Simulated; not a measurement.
# VSe2 (P-3m1): magnetic orders compared

An exercise on one series of results from a longer session: the logs are not shown, and one member is left open.

Program: an electronic-structure code. Level of theory: DFT r²SCAN, scalar-relativistic, plane waves, PAW. These are calculated values, not measurements.

The runs add the D3(BJ) dispersion term to the functional named.

## The structure to begin with

Symmetry: P-3m1, No. 164, trigonal system. Conventional cell: a = 3.402 Å, b = 3.402 Å, c = 6.082 Å, α = 90.00°, β = 90.00°, γ = 120.00°. V (site symmetry -3m) is surrounded by 6 Se at 2.49 Å. Se (site symmetry 3m) is surrounded by 3 V at 2.49 Å.

Structure file:

```
V Se
1.0
     3.40206    0.00000    0.00000
    -1.70103    2.94627    0.00000
     0.00000    0.00000    6.08248
V Se
1 2
Cartesian
  0.0000 0.0000 0.0000
  0.0000 1.9642 1.5284
  1.7010 0.9821 4.5541
```

This cell comes from an earlier session at r²SCAN: 20.322 Å³/atom at -0.03 GPa, on a 12×12×6 mesh.

The first run:

input.yaml

```yaml
crystal:
  lattice:
    - [3.4020634141, 0.0, 0.0]
    - [-1.7010317071, 2.9462733419, 0.0]
    - [0.0, 0.0, 12.1649503673]
  atoms:
    - { symbol: V, position: [0.0, 0.0, 0.0], spin: 1.0 }
    - { symbol: Se, position: [0.3333333333, 0.6666666667, 0.1256376533] }
    - { symbol: Se, position: [0.6666666667, 0.3333333333, 0.3743623467] }
    - { symbol: V, position: [0.0, 0.0, 0.5], spin: 1.0 }
    - { symbol: Se, position: [0.3333333333, 0.6666666667, 0.6256376533] }
    - { symbol: Se, position: [0.6666666667, 0.3333333333, 0.8743623467] }
basis:
  ecutwfc: 500
  ecutrho_ratio: 4
kpoints:
  mp_grid: { grid: [10, 10, 2] }
hamiltonian:
  xc: r2scan
  dispersion: d3bj
scf:
  occupations: { method: gaussian, width: 0.05 }
  lower_state_search: "off"
output:
  forces: true
  stress: true
  eigenvalues: true
  populations: true
magnetization:
  spin_polarized: true
```

Launch:

```console
$ dft run input.yaml --threads 4 --pin off --max-ram 10240MiB --backend cpu --events-out ev --progress --plain --runs-dir out
```

Among the steps run: Ferromagnetic, larger cell; Antiferromagnetic, propagation vector (0, 0, 1/2); Antiferromagnetic, propagation vector (0, 1/2, 0); Antiferromagnetic, propagation vector (0, 1/2, 1/2); No spin polarisation.

One table of the session follows, with a row left open; its other results are not shown here.

```
                                              order  above the lowest (meV/atom)  largest moment (μB)  pressure (GPa)
                                      ferromagnetic                          0.0                 1.23             0.0
  antiferromagnetic, propagation vector (0, 0, 1/2)                            ?                    ?               ?
  antiferromagnetic, propagation vector (0, 1/2, 0)                         13.1                 1.13            -0.3
antiferromagnetic, propagation vector (0, 1/2, 1/2)                         14.1                 1.14            -0.3
                               no spin polarisation                         56.7                 0.00            -2.8
```

**Question.** Estimate the row for antiferromagnetic, propagation vector (0, 0, 1/2).

**Answer.** above the lowest (meV/atom): 1.1; largest moment (μB): 1.21; pressure (GPa): -0.1. In the column «above the lowest (meV/atom)» it lies between ferromagnetic (0.0) and antiferromagnetic, propagation vector (0, 1/2, 0) (13.1).

The first row is the run of the earlier session that started with parallel moments (-4625.4760 eV/atom). A larger cell is measured against the parallel state in that same cell where that was run, so that mesh errors cancel.

Limits of these values: Only these orders were tried, at zero temperature; the one found in experiment may not be among them. Warnings in the runs' records: dispersion damping borrowed, stability check not made.

Wall time of the runs, where recorded: r2SCAN+D3(BJ) fixed-volume relaxation (3 atoms), 72 s; r2SCAN+D3(BJ) single point (7 runs, 3 to 6 atoms), 5.3 s to 5.2 min each. They ran on 4 threads of Arm Neoverse V2. The times give a sense of scale, and aren't a controlled comparison. The hosts were shared, so the times are rough. The program was a development build.
